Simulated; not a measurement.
This script for a single point in a Gaussian basis of C4H7FSe, SMILES CC1(F)CC[Se]1 with the program through its Python package holds a mistake.

`run_energy.py`:
```python
'''Single point of C4H7FSe in a Gaussian basis.'''

from dataclasses import dataclass
import logging
import sys

import dft as az
from ase import Atoms

logging.basicConfig(stream=sys.stdout, format='%(name)s: %(message)s')
logger = logging.getLogger('dft_job')
logger.setLevel(logging.INFO)


@dataclass(frozen=True)
class Settings:
    xc: str = 'pbe0'
    dispersion: str = 'd3bj'


cfg = Settings()

atoms = Atoms(['C', 'C', 'F', 'C', 'C', 'Se', 'H', 'H', 'H', 'H', 'H', 'H', 'H'], positions=[
    (1.6543, -0.2277, 0.4393),
    (0.4653, 0.558, -0.1083),
    (0.8747, 1.5653, -0.9653),
    (-0.6147, -0.3174, -0.7394),
    (-1.7221, 0.0512, 0.2365),
    (-0.6533, 1.2697, 1.3155),
    (1.3132, -1.0107, 1.15),
    (2.3445, 0.461, 0.9703),
    (2.2037, -0.7108, -0.3961),
    (-0.3811, -1.4041, -0.6983),
    (-0.8605, 0.0065, -1.7741),
    (-2.0629, -0.8224, 0.8321),
    (-2.5611, 0.5814, -0.2623),
])
c4h7fse = az.Crystal.molecule_from_ase(atoms)

job = (
    c4h7fse.calculation()
    .functional(cfg.xc, dispersion=cfg.dispersion)
)
report = job.session().plan(threads=1).execute().report

logger.info('reference energy %16.6f eV' % report['reference_energy_ev'])
logger.info('total energy     %16.6f eV' % report['free_energy_ev'])
print('occupied orbitals outside the frozen core (up, down):', report['n_occupied'], ' frozen:', report['n_frozen'], ' virtual:', report['n_virtual'])
```

```console
$ python run_energy.py
Traceback (most recent call last):
  File "run_energy.py", line 44, in <module>
    report = job.session().plan(threads=1).execute().report
             ~~~~~~~~~~~^^
  ...
dft.RefusalError: crystal.periodic: [false, false, false] — plane waves serve no molecule in free space; run it in a periodic box (the manual's SCF settings, § Molecules in a box). Leave crystal.periodic out and type crystal.lattice, kpoints, scf.occupations.method, an open shell's moments and, for an ion, output.charged_corrections. Or set basis.gaussian
```
(Library frames cut from the traceback.)

Why does it end like this?

The fault: no basis is stated. The correction:

```diff
--- before
+++ after
@@ -16,2 +16,3 @@
 class Settings:
+    basis: str = 'def2-SVP'
     xc: str = 'pbe0'
@@ -41,2 +42,3 @@
     c4h7fse.calculation()
+    .basis(gaussian=cfg.basis)  # atom-centred Gaussian functions
     .functional(cfg.xc, dispersion=cfg.dispersion)
```

The mended script runs so:

```console
$ python run_energy.py
dft_job: reference energy    -72299.547755 eV
dft_job: total energy        -72299.832558 eV
occupied orbitals outside the frozen core (up, down): [37, 37]  frozen: 0  virtual: [100, 100]
```

What to keep in mind:
- Total energies depend on the basis set; only differences at equal settings carry meaning.
- The geometry is a force-field or estimated start, not a minimum of this method, and the basis set is short of its limit.
- Total less reference energy is the dispersion correction.
- Hardware and time: 7.5 s on 1 thread of Arm Neoverse V1, on a shared host, peak memory 0.4 GiB.
